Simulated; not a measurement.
# Pt2S: one candidate structure, part 2 of 3

Aim: relax Pt2S from this start, Fe2P type (P-62m, No. 189), and see where it ends.

DFT PBE, scalar-relativistic, plane waves, PAW.

### 4 A loose first relaxation

input.yaml

```yaml
crystal:
  lattice:
    - [7.8743621544, 0.0, 0.0]
    - [-3.9371810772, 6.8193976643, 0.0]
    - [0.0, 0.0, 2.7329826967]
  atoms:
    - { symbol: Pt, position: [0.4076157586, 0.0, 0.0] }
    - { symbol: Pt, position: [0.5923842414, 0.5923842414, 0.0] }
    - { symbol: Pt, position: [0.0, 0.4076157586, 0.0] }
    - { symbol: Pt, position: [0.7245588899, 0.0, 0.5] }
    - { symbol: Pt, position: [0.2754411101, 0.2754411101, 0.5] }
    - { symbol: Pt, position: [0.0, 0.7245588899, 0.5] }
    - { symbol: S, position: [0.3333333333, 0.6666666667, 0.0] }
    - { symbol: S, position: [0.6666666667, 0.3333333333, 0.0] }
    - { symbol: S, position: [0.0, 0.0, 0.5] }
basis:
  ecutwfc: 420
kpoints:
  mp_grid: { grid: [3, 3, 6] }
hamiltonian:
  xc: pbe
scf:
  occupations: { method: gaussian, width: 0.1 }
  lower_state_search: "off"
output:
  forces: true
  stress: true
  eigenvalues: true
relax:
  adjacent_minimum: "off"
  f_tol: 0.04
  max_steps: 70
  cell: { stress_tol: 0.4 }
```

On the command line:

```sh
$ dft run input.yaml --threads 1 --pin off --max-ram 2560MiB --backend cpu --events-out ev --progress --plain --runs-dir out
```

Standard output:

```text
Warning: RAYON_NUM_THREADS=1 ignored (pool sized by the plan → 1); use --threads N
Engine: dft, x86_64-unknown-linux-gnu
Pseudopotentials: kind: paw
Pseudopotential: Pt, paw, valence charge 18, recommended cutoff 420 eV (normal), Pt.paw
Pseudopotential: S, paw, valence charge 6, recommended cutoff 420 eV (normal), S.paw
Functional definition: PBE
  parameter kappa = 0.804
  parameter beta = 0.06672455060314922
  exchange = pbe_x(kappa = kappa, mu = beta*pi^2/3)
  correlation = pbe_c(beta = beta)
Crystal: 9 atoms, lattice volume = 146.757 Å³
Basis set: ecut = 420 eV, 2859 PW (Γ), exchange–correlation on 108×108×40 points (8 copies of the dense FFT grid, shifted against one another)
Bands: 76, of which v1, the nominal top of the filled ones, is band 63 counted from 1 (62 counted from 0)
Symmetry: 12 space group operations
Space group: P-62m (ITA 189), of the structure as read, at distance tolerance 5.3e-5 Å
k-points: 12 of 54 (time reversal used)
Non-local potential: Pt, projectors of the file, l = 0: 3, l = 1: 2, l = 2: 2, l = 3: 1
Non-local potential: S, projectors of the file, l = 0: 2, l = 1: 2, l = 2: 2
PAW form: soft (Blöchl's): semilocal exchange-correlation on the pseudo side does not see the compensation charge
PAW one-centre angular grid: Pt, 590 points (default); XC on 64 Gauss nodes
PAW one-centre angular grid: S, 110 points (default); XC on 64 Gauss nodes
Initial density: superposition of atomic densities (neutral atoms: chi_scale 0, normalization atom), corrected by the library's trained network
Initial wavefunctions: pseudopotential atomic-orbital guess
Functional: x = pbe(κ = 0.804, μ = 0.2195149727645171), c = pbe(β = 0.06672455060314922)
SCF iter   1: F=—  HF=-77842.737594 eV  |F-HF|=—  |Δ(HF+E_count)|=         —  Δρ=1.00e-2  dr2=1.02e-1  ethr=1.77e-3  ⟨swp⟩=5.2  Hψ=3287  notcnv=0  defer=5
preconditioner: auto → Kerker (q_TF=auto, 2.660 Å⁻¹)  [metal: Δε(μ)=0.024 eV  Ē_g=7.966 eV  σ=0.100 eV  W_gap=0.13  n_scr=44 (ndim 8)  ℏωp=27.1 eV  f_vac=0.000  D(μ)=7.80/eV (n_scr^D=74)]
SCF iter   2: F=—  HF=-77842.725900 eV  |F-HF|=—  |Δ(HF+E_count)|=   1.17e-2  Δρ=5.26e-3  dr2=4.00e-2  ethr=8.06e-5  ⟨swp⟩=1.0  Hψ=1056  notcnv=0  defer=9
SCF iter   3: F=—  HF=-77842.720363 eV  |F-HF|=—  |Δ(HF+E_count)|=   5.54e-3  Δρ=7.14e-4  dr2=1.69e-3  ethr=3.17e-5  ⟨swp⟩=2.2  Hψ=1236  notcnv=0  defer=9
SCF iter   4: F=—  HF=-77842.720192 eV  |F-HF|=—  |Δ(HF+E_count)|=   1.71e-4  Δρ=1.85e-4  dr2=1.67e-4  ethr=1.34e-6  ⟨swp⟩=1.9  Hψ=1011  notcnv=0  defer=9
SCF iter   5: F=—  HF=-77842.720167 eV  |F-HF|=—  |Δ(HF+E_count)|=   2.43e-5  Δρ=6.24e-5  dr2=1.21e-5  ethr=1.32e-7  ⟨swp⟩=2.1  Hψ=1089  notcnv=0  defer=9
SCF iter   6: F=—  HF=-77842.720229 eV  |F-HF|=—  |Δ(HF+E_count)|=   6.13e-5  Δρ=1.85e-5  dr2=4.77e-7  ethr=9.59e-9  ⟨swp⟩=2.1  Hψ=1234  notcnv=0  defer=9
SCF iter   7: F=-77842.720229 eV  HF=-77842.720229 eV  |F-HF|=1.09e-9  |Δ(HF+E_count)|=   6.99e-8  Δρ=4.26e-6  dr2=2.28e-8  ethr=7.94e-11  ⟨swp⟩=8.7  Hψ=3779  notcnv=0
SCF 1 converged in 7 iterations: F = -77842.720229 eV  dr2 = 2.28e-8
relax step   1: F+E_penalty+E_count = -77842.72022875 eV  Δ(F+E_penalty+E_count) = +0.000e0 eV  max|allowed force component| = 1.709e-1 eV/Å  Δτ_max = 0.0000 Å  P = +0.484 GPa  Ω = 146.757 Å³  (7 SCF iters, dr2 threshold 1.00e-7 eV, accepted)
Crystal: 9 atoms, lattice volume = 149.068 Å³
Basis set: ecut = 420 eV, 2883 PW (Γ), exchange–correlation on 108×108×40 points (8 copies of the dense FFT grid, shifted against one another)
Initial density: handed on by an earlier stage of this run
Initial wavefunctions: those handed on with the density
iter 1 solved again at ethr=2.25e-5 eV; its pass at ethr=3.10e-3 eV (dr2=2.84e-2 eV) is discarded
SCF iter   1: F=—  HF=-77842.779087 eV  |F-HF|=—  |Δ(HF+E_count)|=         —  Δρ=4.74e-3  dr2=2.89e-2  ethr=2.25e-5  ⟨swp⟩=2.2  Hψ=4160  notcnv=0
preconditioner: auto → Kerker (q_TF=auto, 2.653 Å⁻¹)  [metal: Δε(μ)=0.024 eV  Ē_g=7.934 eV  σ=0.100 eV  W_gap=0.13  n_scr=44 (ndim 8)  ℏωp=26.9 eV  f_vac=0.000  D(μ)=8.37/eV (n_scr^D=74)]
SCF iter   2: F=—  HF=-77842.776291 eV  |F-HF|=—  |Δ(HF+E_count)|=   2.80e-3  Δρ=2.61e-3  dr2=1.07e-2  ethr=2.25e-5  ⟨swp⟩=1.0  Hψ=912  notcnv=0
SCF iter   3: F=—  HF=-77842.774629 eV  |F-HF|=—  |Δ(HF+E_count)|=   1.66e-3  Δρ=3.91e-4  dr2=3.75e-4  ethr=8.51e-6  ⟨swp⟩=1.4  Hψ=992  notcnv=0
SCF iter   4: F=—  HF=-77842.774668 eV  |F-HF|=—  |Δ(HF+E_count)|=   3.94e-5  Δρ=9.47e-5  dr2=1.27e-5  ethr=2.97e-7  ⟨swp⟩=2.2  Hψ=1307  notcnv=0
iter 5 did not close the SCF: its close was put off for the readings that it lacked (scf_convergence_deferred on its scf_iter line)
SCF iter   5: F=-77842.774668 eV  HF=-77842.774668 eV  |F-HF|=8.64e-9  |Δ(HF+E_count)|=   8.14e-8  Δρ=1.81e-5  dr2=4.68e-7  ethr=1.01e-8  ⟨swp⟩=2.2  Hψ=1416  notcnv=0
SCF iter   6: F=-77842.774668 eV  HF=-77842.774668 eV  |F-HF|=2.49e-8  |Δ(HF+E_count)|=   1.01e-7  Δρ=5.58e-6  dr2=6.83e-8  ethr=3.71e-10  ⟨swp⟩=2.2  Hψ=2942  notcnv=0
SCF 2 converged in 6 iterations: F = -77842.774668 eV  dr2 = 6.83e-8
relax step   2: F+E_penalty+E_count = -77842.77466807 eV  Δ(F+E_penalty+E_count) = -5.444e-2 eV  max|allowed force component| = 1.012e-1 eV/Å  Δτ_max = 0.0168 Å  P = -1.532 GPa  Ω = 149.068 Å³  energy of the carried Pulay correction = -7.823e-4 eV  (6 SCF iters, dr2 threshold 9.00e-7 eV, accepted)
Crystal: 9 atoms, lattice volume = 146.925 Å³
Basis set: ecut = 420 eV, 2871 PW (Γ), exchange–correlation on 108×108×40 points (8 copies of the dense FFT grid, shifted against one another)
iter 1 solved again at ethr=4.14e-6 eV; its pass at ethr=3.10e-3 eV (dr2=5.22e-3 eV) is discarded
SCF iter   1: F=—  HF=-77842.782462 eV  |F-HF|=—  |Δ(HF+E_count)|=         —  Δρ=1.80e-3  dr2=4.79e-3  ethr=4.14e-6  ⟨swp⟩=1.4  Hψ=3905  notcnv=0
preconditioner: auto → Kerker (q_TF=auto, 2.659 Å⁻¹)  [metal: Δε(μ)=0.043 eV  Ē_g=8.044 eV  σ=0.100 eV  W_gap=0.23  n_scr=44 (ndim 8)  ℏωp=27.1 eV  f_vac=0.000  D(μ)=8.04/eV (n_scr^D=74)]
SCF iter   2: F=—  HF=-77842.781851 eV  |F-HF|=—  |Δ(HF+E_count)|=   6.11e-4  Δρ=9.36e-4  dr2=1.30e-3  ethr=3.80e-6  ⟨swp⟩=1.0  Hψ=912  notcnv=0
SCF iter   3: F=—  HF=-77842.781648 eV  |F-HF|=—  |Δ(HF+E_count)|=   2.03e-4  Δρ=1.39e-4  dr2=3.27e-5  ethr=1.03e-6  ⟨swp⟩=2.2  Hψ=1305  notcnv=0
SCF iter   4: F=—  HF=-77842.781734 eV  |F-HF|=—  |Δ(HF+E_count)|=   8.64e-5  Δρ=2.32e-5  dr2=9.14e-7  ethr=2.59e-8  ⟨swp⟩=2.2  Hψ=1265  notcnv=0
iter 5 did not close the SCF: its close was put off for the readings that it lacked (scf_convergence_deferred on its scf_iter line)
SCF iter   5: F=-77842.781734 eV  HF=-77842.781734 eV  |F-HF|=6.39e-8  |Δ(HF+E_count)|=   8.66e-8  Δρ=6.03e-6  dr2=1.07e-7  ethr=7.25e-10  ⟨swp⟩=2.2  Hψ=1371  notcnv=0
SCF iter   6: F=-77842.781734 eV  HF=-77842.781734 eV  |F-HF|=4.53e-9  |Δ(HF+E_count)|=   5.85e-9  Δρ=1.68e-6  dr2=7.82e-9  ethr=8.51e-11  ⟨swp⟩=1.8  Hψ=2461  notcnv=0
SCF 3 converged in 6 iterations: F = -77842.781734 eV  dr2 = 7.82e-9
relax step   3: F+E_penalty+E_count = -77842.78173406 eV  Δ(F+E_penalty+E_count) = -7.066e-3 eV  max|allowed force component| = 6.138e-2 eV/Å  Δτ_max = 0.0059 Å  P = +0.943 GPa  Ω = 146.925 Å³  energy of the carried Pulay correction = -5.727e-5 eV  (6 SCF iters, dr2 threshold 9.00e-7 eV, accepted)
[... from here on, the SCF cycles and remarks between the steps are left out ...]
relax step   4: F+E_penalty+E_count = -77842.78618289 eV  Δ(F+E_penalty+E_count) = -4.449e-3 eV  max|allowed force component| = 4.897e-2 eV/Å  Δτ_max = 0.0103 Å  P = -0.015 GPa  Ω = 147.907 Å³  energy of the carried Pulay correction = -3.909e-4 eV  (6 SCF iters, dr2 threshold 9.00e-7 eV, accepted)
relax step   5: F+E_penalty+E_count = -77842.79299597 eV  Δ(F+E_penalty+E_count) = -6.813e-3 eV  max|allowed force component| = 8.430e-2 eV/Å  Δτ_max = 0.0517 Å  P = -0.019 GPa  Ω = 149.147 Å³  energy of the carried Pulay correction = -8.088e-4 eV  (6 SCF iters, dr2 threshold 1.50e-7 eV, accepted)
relax step   6: F+E_penalty+E_count = -77842.79670080 eV  Δ(F+E_penalty+E_count) = -3.705e-3 eV  max|allowed force component| = 1.022e-1 eV/Å  Δτ_max = 0.0178 Å  P = -0.181 GPa  Ω = 149.697 Å³  energy of the carried Pulay correction = -9.931e-4 eV  (6 SCF iters, dr2 threshold 4.44e-7 eV, accepted)
relax step   7: F+E_penalty+E_count = -77842.80181120 eV  Δ(F+E_penalty+E_count) = -5.110e-3 eV  max|allowed force component| = 1.166e-1 eV/Å  Δτ_max = 0.0215 Å  P = -0.196 GPa  Ω = 150.257 Å³  energy of the carried Pulay correction = -1.180e-3 eV  (6 SCF iters, dr2 threshold 6.53e-7 eV, accepted)
relax step   8: F+E_penalty+E_count = -77842.79948758 eV  Δ(F+E_penalty+E_count) = +2.324e-3 eV  max|allowed force component| = 2.786e-1 eV/Å  Δτ_max = 0.1662 Å  P = +0.837 GPa  Ω = 154.408 Å³  energy of the carried Pulay correction = -2.544e-3 eV  (7 SCF iters, dr2 threshold 8.50e-7 eV, rejected (line search))
relax step   9: F+E_penalty+E_count = -77842.81558061 eV  Δ(F+E_penalty+E_count) = -1.377e-2 eV  max|allowed force component| = 4.427e-2 eV/Å  Δτ_max = 0.0809 Å  P = -0.077 GPa  Ω = 152.517 Å³  energy of the carried Pulay correction = -1.927e-3 eV  (7 SCF iters, accepted)
relax step  10: F+E_penalty+E_count = -77842.81591598 eV  Δ(F+E_penalty+E_count) = -3.354e-4 eV  max|allowed force component| = 1.624e-2 eV/Å  Δτ_max = 0.0041 Å  P = +0.096 GPa  Ω = 152.291 Å³  energy of the carried Pulay correction = -1.853e-3 eV  (6 SCF iters, dr2 threshold 1.22e-7 eV, accepted)
Initial wavefunctions: pseudopotential atomic-orbital guess (no wavefunctions were taken with the density)
iter 1 solved again at ethr=2.30e-7 eV; its pass at ethr=3.10e-3 eV (dr2=2.89e-4 eV) is discarded
SCF iter   1: F=—  HF=-77842.817567 eV  |F-HF|=—  |Δ(HF+E_count)|=         —  Δρ=1.23e-4  dr2=2.09e-6  ethr=2.30e-7  ⟨swp⟩=3.0  Hψ=5323  notcnv=0
preconditioner: auto → Resta (q_TF=auto, 2.643 Å⁻¹)  ε∞=12.2  [insulator: Δε(μ)=0.139 eV  Ē_g=7.942 eV  σ=0.100 eV  W_gap=0.52  n_scr=44 (ndim 8)  ℏωp=26.6 eV  f_vac=0.000  D(μ)=3.28/eV (n_scr^D=18)  ε∞_Penn≈12.2]
SCF iter   2: F=—  HF=-77842.817727 eV  |F-HF|=—  |Δ(HF+E_count)|=   1.60e-4  Δρ=6.24e-5  dr2=4.97e-7  ethr=1.66e-9  ⟨swp⟩=2.2  Hψ=1421  notcnv=0
iter 3 did not close the SCF: its close was put off for the readings that it lacked (scf_convergence_deferred on its scf_iter line)
SCF iter   3: F=-77842.817742 eV  HF=-77842.817742 eV  |F-HF|=4.34e-8  |Δ(HF+E_count)|=   1.52e-5  Δρ=3.73e-6  dr2=3.19e-9  ethr=3.95e-10  ⟨swp⟩=3.0  Hψ=1662  notcnv=0
iter 4 did not close the SCF: its close was put off for the readings that it lacked (scf_convergence_deferred on its scf_iter line)
SCF iter   4: F=-77842.817742 eV  HF=-77842.817742 eV  |F-HF|=3.06e-10  |Δ(HF+E_count)|=   4.35e-8  Δρ=5.29e-7  dr2=1.39e-10  ethr=2.53e-12  ⟨swp⟩=2.2  Hψ=1425  notcnv=0
iter 5 did not close the SCF: its close was put off for the readings that it lacked (scf_convergence_deferred on its scf_iter line)
SCF iter   5: F=-77842.817742 eV  HF=-77842.817742 eV  |F-HF|=2.91e-11  |Δ(HF+E_count)|=  3.35e-10  Δρ=7.99e-8  dr2=7.84e-12  ethr=1.00e-12  ⟨swp⟩=1.0  Hψ=912  notcnv=0
iter 6 did not close the SCF: its close was put off for the readings that it lacked (scf_convergence_deferred on its scf_iter line)
SCF iter   6: F=-77842.817742 eV  HF=-77842.817742 eV  |F-HF|=4.37e-11  |Δ(HF+E_count)|=  2.91e-11  Δρ=1.38e-8  dr2=4.38e-13  ethr=1.00e-12  ⟨swp⟩=1.0  Hψ=912  notcnv=0
SCF iter   7: F=-77842.817742 eV  HF=-77842.817742 eV  |F-HF|=1.46e-11  |Δ(HF+E_count)|=  2.91e-11  Δρ=3.87e-9  dr2=2.78e-14  ethr=1.00e-12  ⟨swp⟩=1.0  Hψ=1872  notcnv=0
SCF 11 converged in 7 iterations: F = -77842.817742 eV  dr2 = 2.78e-14
relax step  11: F+E_penalty+E_count = -77842.81774173 eV  Δ(F+E_penalty+E_count) = -1.826e-3 eV  max|allowed force component| = 1.633e-2 eV/Å  Δτ_max = 0.0000 Å  P = +0.094 GPa  Ω = 152.291 Å³  stress off target by 9.56e-2 GPa  SCF on the basis re-selected at this cell (its energy is not comparable with the rows above)  (7 SCF iters)
basis re-selected at this cell: Δ(F+E_penalty+E_count) = -1.826e-3 eV, ΔP = -0.002 GPa vs the last step (what re-selecting the basis moved, of the pressure what is left beyond the Pulay correction that the steps carried, after the strain that the cell walked since its last selection, with what the two solves' SCF thresholds leave and, on support functions, any second-order correction that the steps lacked; it is no measure of the basis error at this ecutwfc). This SCF's stress stands 9.56e-2 GPa from its target on what of the cell is left free (relax.cell.stress_tol is 4.00e-1 GPa) and its largest allowed force component is 1.63e-2 eV/Å (relax.f_tol is 4.00e-2 eV/Å): within both
SCF converged after 7 iterations
Free energy (F): -77842.817742 eV
Harris-Foulkes:  -77842.817742 eV  (|F-HF|=1.46e-11)
Internal energy: -77842.801364 eV  (E = F + TS)
E sigma→0 (E₀):  -77842.809553 eV
Entropy (-TS):   -0.016378 eV (-1.820 meV/atom)
Fermi energy:    16.259680 eV
--- Per-component energies (eV) ---
  E_band       = -1347.370072
  E_kinetic    = 4149.907242
  E_local      = -12270.772360  (includes V_loc(G=0)·N_el)
  E_nonlocal   = 1287.574206
  E_hartree    = 4656.013318
  E_xc         = -1859.620628
  E_vxc        = -2076.257543  (∫ρ·V_xc dr)
  E_paw        = -58527.022596  (= ΣΔE_a)
  E_vpaw       = -1749.849423  (= ΣTr[D̂ρ^β])
  E_aug_tail   = 0.001175  (compensation charges beyond the density's cutoff)
  E_ewald      = -15278.881721
  E_smearing   = -0.016378  (= −TS)
  E_closure    = -0.000000  (closes the sum)
  Σ components = -77842.817742   (vs F -77842.817742, Δ=0.00e0)
--- Forces (eV/Å), atoms counted from 1 ---
  atom   1  Pt    -0.01139132     0.00000000     0.00000000
  atom   2  Pt     0.00569566     0.00986517    -0.00000000
  atom   3  Pt     0.00569566    -0.00986517     0.00000000
  atom   4  Pt     0.01633023    -0.00000000    -0.00000000
  atom   5  Pt    -0.00816512    -0.01414240     0.00000000
  atom   6  Pt    -0.00816512     0.01414240    -0.00000000
  atom   7  S     -0.00000000     0.00000000    -0.00000000
  atom   8  S     -0.00000000    -0.00000000     0.00000000
  atom   9  S      0.00000000    -0.00000000    -0.00000000
  max |Σ_I F_I| component: 1.86e-16 eV/Å
--- Stress (GPa, compression-positive) ---
        0.095638       0.000000       0.000000
       -0.000000       0.095638      -0.000000
        0.000000      -0.000000       0.089504
  P = ⅓ Tr σ = 0.0936 GPa (0.936 kbar)
--- Band table (eV; the first three rows and the last of 12) ---
  k-point 0: bands = ["-82.0369", "-82.0369", "-82.0369", "-81.7576", "-81.7576", "-81.7576", "-36.5614", "-36.5571", "-36.5571", "-36.4687", "-36.4583", "-36.4583", "-36.0710", "-36.0710", "-36.0673", "-36.0548", "-36.0535", "-36.0535", "-35.8180", "-35.8180", "-35.8172", "-35.6826", "-35.6826", "-35.6805", "0.6474", "1.1549", "1.7885", "8.2561", "8.2561", "8.9275", "8.9275", "10.1319", "10.1319", "10.3100", "10.6904", "10.6904", "10.8534", "11.4864", "11.4864", "12.3860", "12.3860", "12.8735", "12.8735", "13.0692", "13.1733", "13.3289", "13.4144", "13.6735", "13.7807", "13.7807", "14.3610", "14.3610", "14.4567", "14.5594", "14.5594", "15.1580", "15.1580", "15.2283", "15.5664", "15.8094", "15.8094", "15.9053", "16.3583", "16.3583", "17.2362", "18.1274", "18.1274", "18.3936", "18.5428", "20.4450", "20.5454", "20.5454", "20.9816", "21.3414", "21.3414", "21.8256"]
  k-point 1: bands = ["-82.0344", "-82.0344", "-82.0344", "-81.7552", "-81.7551", "-81.7551", "-36.5560", "-36.5520", "-36.5520", "-36.4596", "-36.4501", "-36.4501", "-36.1111", "-36.1105", "-36.1105", "-36.0742", "-36.0742", "-36.0699", "-35.8721", "-35.8705", "-35.8705", "-35.6775", "-35.6775", "-35.6756", "0.9793", "1.4838", "2.1260", "8.5828", "8.5828", "9.1137", "9.1137", "10.4513", "10.4513", "10.9798", "11.3708", "11.4204", "11.4204", "11.8554", "11.8554", "11.9963", "12.4682", "12.6128", "12.6128", "12.9397", "12.9712", "12.9712", "13.3213", "13.3953", "13.3953", "13.8956", "13.9503", "13.9503", "14.3670", "14.4508", "14.4508", "14.8320", "14.8320", "15.0071", "15.0250", "15.2247", "15.2247", "15.3342", "16.4515", "16.4515", "16.4999", "17.0488", "17.0581", "19.2957", "19.2957", "20.5557", "20.5557", "21.5923", "21.5923", "21.6617", "21.7023", "22.5873"]
  k-point 2: bands = ["-82.0294", "-82.0293", "-82.0293", "-81.7503", "-81.7502", "-81.7502", "-36.5453", "-36.5418", "-36.5418", "-36.4456", "-36.4387", "-36.4387", "-36.2104", "-36.2086", "-36.2086", "-36.1051", "-36.1051", "-36.0946", "-35.9693", "-35.9594", "-35.9594", "-35.6673", "-35.6673", "-35.6656", "1.7857", "2.2912", "2.9833", "9.1727", "9.1727", "9.4389", "9.4389", "9.8642", "10.2698", "10.8814", "10.9347", "10.9347", "11.8465", "11.8465", "12.0588", "12.3582", "12.3582", "12.3857", "12.8401", "12.8401", "13.0655", "13.0655", "13.3287", "13.7315", "13.7315", "13.9771", "14.0376", "14.0376", "14.4740", "14.4740", "14.6861", "14.7104", "14.7104", "14.7445", "15.0755", "15.4294", "15.8091", "15.8091", "15.8553", "16.0254", "16.5008", "16.5008", "16.6882", "19.9482", "19.9482", "20.5374", "20.5374", "22.3525", "22.3525", "22.5394", "23.9292", "23.9292"]
  k-point 11: bands = ["-82.0268", "-82.0268", "-82.0268", "-81.7478", "-81.7477", "-81.7477", "-36.5384", "-36.5384", "-36.5367", "-36.4455", "-36.4381", "-36.4381", "-36.2514", "-36.2514", "-36.2514", "-36.1356", "-36.1280", "-36.1280", "-35.9965", "-35.9965", "-35.9897", "-35.6621", "-35.6621", "-35.6606", "2.3078", "3.1665", "3.1665", "8.7067", "9.1651", "9.1651", "9.8492", "9.8492", "9.9338", "10.6608", "10.6608", "11.0024", "11.5868", "11.5868", "11.6839", "12.0259", "12.0259", "12.0304", "12.6513", "12.7460", "12.7460", "13.2286", "13.2286", "13.7771", "13.8100", "13.8100", "13.8487", "14.1028", "14.1028", "14.3161", "15.1862", "15.1862", "15.2276", "15.2276", "15.7784", "15.9556", "16.4874", "17.4520", "17.4520", "17.5661", "17.8733", "17.8733", "18.9493", "19.1642", "19.1642", "19.6790", "19.6790", "20.4576", "22.4232", "22.4232", "22.6015", "22.6015"]
--- Relaxed structure (10 steps of the walk, 9 accepted, 1 SCFs on fresh bases) ---
  F+E_penalty+E_count = -77842.81774173 eV   max|allowed force component| = 1.633e-2 eV/Å   (the final SCF, on the basis selected at the relaxed cell)
  cell:  # Å, volume = 152.2914 Å³
    - [7.9372167618976235, 7.666994909797692e-34, 0.0]
    - [-3.9686083809488117, 6.873831351147004, 0.0]
    - [0.0, 0.0, 2.7913107107598125]
  atoms:
    - { symbol: Pt, position: [0.4318364848491198, 9.892584628599843e-20, 0.0] }
    - { symbol: Pt, position: [0.5681635151508801, 0.5681635151508803, 0.0] }
    - { symbol: Pt, position: [-2.7755575615628914e-17, 0.43183648484911974, 0.0] }
    - { symbol: Pt, position: [0.7296362222114029, 9.892584628599832e-20, 0.5] }
    - { symbol: Pt, position: [0.2703637777885969, 0.27036377778859694, 0.5] }
    - { symbol: Pt, position: [5.551115123125783e-17, 0.729636222211403, 0.5] }
    - { symbol: S, position: [0.33333333333333326, 0.6666666666666666, 0.0] }
    - { symbol: S, position: [0.6666666666666667, 0.33333333333333326, 0.0] }
    - { symbol: S, position: [2.4222558908573363e-19, 9.892584628599843e-20, 0.5] }
```

It took 2.1 min on 1 thread of Intel Xeon Platinum 8375C at 2.90GHz (Ice Lake), shared host; peak memory 0.49 GiB.

Step by step:

```csv
step,energy from step 1 (eV/cell),largest force component (eV/Å),pressure (GPa),volume (Å³)
1,0.0000,0.1709,0.48,146.76
2,-0.0544,0.1012,-1.53,149.07
3,-0.0615,0.0614,0.94,146.92
4,-0.0660,0.0490,-0.01,147.91
5,-0.0728,0.0843,-0.02,149.15
6,-0.0765,0.1022,-0.18,149.70
7,-0.0816,0.1166,-0.20,150.26
8,-0.0793,0.2786,0.84,154.41
9,-0.0954,0.0443,-0.08,152.52
10,-0.0957,0.0162,0.10,152.29
11,-0.0975,0.0163,0.09,152.29
```

Step 1 is the start. Step 11 repeats the geometry before it on a plane-wave basis chosen anew for that cell, so its energy need not be comparable with the rows above. Step 8 was tried and not accepted.

|  | before | after | change |
| --- | --- | --- | --- |
| a (Å) | 7.874 | 7.937 | +0.8 % |
| b (Å) | 7.874 | 7.937 | +0.8 % |
| c (Å) | 2.733 | 2.791 | +2.1 % |
| volume (Å³/atom) | 16.31 | 16.92 | +3.8 % |
| shortest distance (Å) | 2.169 | 2.146 | -1.1 % |
| space group (0.01 Å) | P-62m | P-62m | same |

Forces and stress were held to the start's 12 operations: a distortion of lower symmetry was not tested.

(Continued in part 3 of 3.)
